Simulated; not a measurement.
# EuFe2As2: the cost of one run

Program: an electronic-structure code. Level of theory: DFT PBE+U (U_eff = 6 eV on Eu 4f), scalar-relativistic, plane waves, PAW. These are calculated values, not measurements.

## (1) The starting structure

It takes space group I4/mmm (No. 139, tetragonal). The conventional cell has a = 3.964 Å, b = 3.964 Å, c = 11.307 Å, α = 90.00°, β = 90.00°, γ = 90.00°. Eu (site symmetry 4/mmm) has 8 As at 3.25 Å and 8 Fe at 3.45 Å as nearest neighbours. Fe (site symmetry -4m2) has 4 As at 2.31 Å as nearest neighbours. As (site symmetry 4mm) has 4 Fe at 2.31 Å and 4 Eu at 3.25 Å as nearest neighbours.

Coordinates:

```cif
data_structure
_symmetry_space_group_name_H-M 'I4/mmm'
_symmetry_Int_Tables_number 139
_cell_length_a 3.9640
_cell_length_b 3.9640
_cell_length_c 11.3067
_cell_angle_alpha 90.000
_cell_angle_beta 90.000
_cell_angle_gamma 90.000
_cell_volume 177.67
loop_
_atom_site_label
_atom_site_type_symbol
_atom_site_symmetry_multiplicity
_atom_site_Wyckoff_symbol
_atom_site_fract_x
_atom_site_fract_y
_atom_site_fract_z
_atom_site_occupancy
Eu1 Eu 2 a 0.00000 0.00000 0.00000 1
Fe1 Fe 4 d 0.00000 0.50000 0.75000 1
As1 As 4 e 0.50000 0.50000 0.85499 1
```

The moments start at Eu 7.61, -7.61; Fe 0.05, -0.05 μB.

## (2) A single point with the electronic structure

File input.yaml:

```yaml
crystal:
  lattice:
    - [3.9640219742, 0.0, 0.0]
    - [0.0, 3.9640214993, 0.0]
    - [0.0, 0.0, 11.3067022031]
  atoms:
    - { symbol: Eu, position: [0.0, 0.0, 0.0], spin: 7.61 }
    - { symbol: Fe, position: [0.5, 0.0, 0.2500000232], spin: 0.05 }
    - { symbol: Fe, position: [0.0, 0.5, 0.2499999775], spin: -0.05 }
    - { symbol: As, position: [0.0, 0.0, 0.3549937511] }
    - { symbol: As, position: [0.0, 0.0, 0.6450062489] }
    - { symbol: Eu, position: [0.5, 0.5, 0.5], spin: -7.61 }
    - { symbol: Fe, position: [1.0, 0.5, 0.7500000225], spin: -0.05 }
    - { symbol: Fe, position: [0.5, 1.0, 0.7499999768], spin: 0.05 }
    - { symbol: As, position: [0.5, 0.5, 0.8549937511] }
    - { symbol: As, position: [0.5, 0.5, 1.1450062489] }
basis:
  ecutwfc: 420
  ecutrho_ratio: 4
kpoints:
  mp_grid: { grid: [10, 10, 4] }
  band_path:
    path:
      - [[0.0, 0.0, 0.0], [0.50000003, 0.49999997, 0.0], [0.50000003, 0.49999997, 0.5], [0.50000003, 0.0, 0.5], [0.0, 0.0, 0.0], [0.0, 0.0, 1.0], [0.4385432, 0.0, 1.0]]
      - [[0.56145686, 0.0, 0.0], [0.0, 0.0, 0.0]]
      - [[0.50000003, 0.49999997, 0.0], [0.56145686, 0.43854314, 0.0]]
      - [[0.4385432, 0.43854314, 1.0], [0.0, 0.0, 1.0]]
    npoints: 10
hamiltonian:
  xc: pbe
  hubbard: { sites: [{ species: Eu, l: f, u_eff: 6.0 }] }
scf:
  occupations: { method: gaussian, width: 0.05 }
  lower_state_search: "off"
  n_extra_bands: 53
output:
  forces: true
  stress: true
  eigenvalues: true
  populations: true
  hubbard: { sites: [{ species: Eu, l: f }] }
  dos: { projected: true, de: 0.02, nscf_kmesh: { grid: [15, 15, 6] } }
  bader: false
magnetization:
  spin_polarized: true
checkpoint:
  read: start.run
  write: ck
  compress: false
  write_wavefunctions: false
  write_every: 100000
```

It reads its starting density from start.run, saved by an earlier run on this cell.

Run with:

```console
$ dft run input.yaml --threads 4 --pin off --max-ram 10240MiB --backend cpu --events-out ev --progress --plain --runs-dir out
```

Q: Estimate wall time and peak memory on 4 threads of Arm Neoverse V2, shared host.

About 4.7 min, with a peak of 8.3 GiB.
